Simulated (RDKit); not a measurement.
**C2H7BOSi (SMILES C=CB[SiH2]O) at UFF**

Aim: a structure relaxation of C2H7BOSi. Input form: a Python script.

The results are computed with RDKit 2026.09.1.

1 further run of the same task is left out (set aside as unsound or not needed).

### Step 1. The system as given

C2H7BOSi has 12 atoms, charge 0, and is taken as a singlet. SMILES: `C=CB[SiH2]O`. Geometry: relaxed at GFN2-xTB. This is one conformer, not always the lowest. The run starts from this shape.

Bond lengths: C1–C2 1.335 Å, C2–B3 1.544 Å, B3–Si4 1.962 Å, Si4–O5 1.644 Å, C1–H6 1.079 Å, C1–H7 1.080 Å, C2–H8 1.088 Å, B3–H9 1.174 Å, Si4–H10 1.480 Å, Si4–H11 1.467 Å, O5–H12 0.952 Å. Some angles: C1–C2–B3 124.1°, C2–B3–Si4 121.3°, B3–Si4–O5 113.6°, C1–C2–H8 116.5°, B3–C2–H8 119.3°, C2–C1–H6 121.2°, C2–C1–H7 123.0°, C2–B3–H9 117.6°, Si4–B3–H9 121.0°, B3–Si4–H10 113.5°.

### Step 2. A geometry optimisation at UFF

mol.xyz reads:

```xyz
12

C     -0.436590     2.097890     1.098290
C     -0.473690     0.801120     0.784640
B      0.765990    -0.029010     0.388080
Si     0.631680    -1.524370    -0.875430
O     -0.914600    -1.900750    -1.287240
H      0.497330     2.635670     1.144090
H     -1.323900     2.683210     1.288960
H     -1.458280     0.340920     0.740710
H      1.798560     0.278630     0.854650
H      1.378930    -1.303500    -2.133410
H      1.039000    -2.835010    -0.358440
H     -1.504420    -1.244790    -1.644900
```

job.py reads:

```python
import json
import numpy as np
from rdkit import Chem
from rdkit.Chem import AllChem
from rdkit.Chem import rdDetermineBonds

m = Chem.MolFromXYZFile("mol.xyz")
rdDetermineBonds.DetermineBonds(m, charge=0)
print("perceived SMILES:", Chem.MolToSmiles(Chem.RemoveHs(m)))
symbols = [a.GetSymbol() for a in m.GetAtoms()]
start = m.GetConformer().GetPositions().copy()

ff = AllChem.UFFGetMoleculeForceField(m)
e0 = ff.CalcEnergy()
print(f"start   E = {e0:.5f} kcal/mol")
path, flag, n = [], 1, 0
while flag and n < 2000:
    flag = ff.Minimize(maxIts=50, forceTol=0.0001)
    n += 50
    path.append((n, ff.CalcEnergy(), m.GetConformer().GetPositions().tolist()))
    print(f"{n:5d}   E = {path[-1][1]:.5f} kcal/mol")
print("converged" if flag == 0 else "iteration limit reached")
final = m.GetConformer().GetPositions()
for a, p in zip(symbols, final):
    print(f"{a:<2} {p[0]:11.5f} {p[1]:11.5f} {p[2]:11.5f}")
print(f"energy gained {e0 - path[-1][1]:.4f} kcal/mol")
json.dump(dict(symbols=symbols, start=start.tolist(), start_energy=e0, energy=path[-1][1], final=final.tolist(), path=path, success=flag == 0), open("results.json", "w"))
```

On the command line:

```bash
$ python job.py
```

What it wrote:

```text
perceived SMILES: C=CB[SiH2]O
start   E = 14.54713 kcal/mol
   50   E = 0.83112 kcal/mol
  100   E = -0.12168 kcal/mol
converged
C     -0.41330     2.10581     1.13553
C     -0.44534     1.05659     0.31156
B      0.69759    -0.01603     0.30996
Si     0.61165    -1.52862    -0.90361
O     -0.80510    -2.44333    -0.58396
H      0.40630     2.25265     1.83361
H     -1.21815     2.83344     1.11570
H     -1.27922     0.93982    -0.37357
H      1.61780     0.08582     1.04467
H      0.58171    -1.04115    -2.29077
H      1.79624    -2.37719    -0.70785
H     -1.55018    -1.86778    -0.89128
energy gained 14.6688 kcal/mol
```

Wall time 0.18 s (1 thread of Intel Xeon Platinum 8488C (Sapphire Rapids), shared host).

After the run. Bond lengths: C1–C2 1.334 Å, C2–B3 1.567 Å, B3–Si4 1.941 Å, Si4–O5 1.716 Å, C1–H6 1.087 Å, C1–H7 1.085 Å, C2–H8 1.086 Å, B3–H9 1.182 Å, Si4–H10 1.471 Å, Si4–H11 1.470 Å, O5–H12 0.990 Å. Some angles: C1–C2–B3 121.4°, C2–B3–Si4 120.1°, B3–Si4–O5 109.6°, C1–C2–H8 119.5°, B3–C2–H8 119.1°, C2–C1–H6 121.4°, C2–C1–H7 119.9°, C2–B3–H9 120.5°, Si4–B3–H9 119.4°, B3–Si4–H10 109.4°.

### Step 3. Summary of results

Level: UFF.

| quantity | value |
| --- | --- |
| steric energy (arbitrary zero) | -0.00019 Eh |

In words: At the final geometry: Bond lengths: C1–C2 1.334 Å, C2–B3 1.567 Å, B3–Si4 1.941 Å, Si4–O5 1.716 Å, C1–H6 1.087 Å, C1–H7 1.085 Å, C2–H8 1.086 Å, B3–H9 1.182 Å, Si4–H10 1.471 Å, Si4–H11 1.470 Å, O5–H12 0.990 Å. Some angles: C1–C2–B3 121.4°, C2–B3–Si4 120.1°, B3–Si4–O5 109.6°, C1–C2–H8 119.5°, B3–C2–H8 119.1°, C2–C1–H6 121.4°, C2–C1–H7 119.9°, C2–B3–H9 120.5°, Si4–B3–H9 119.4°, B3–Si4–H10 109.4°. 
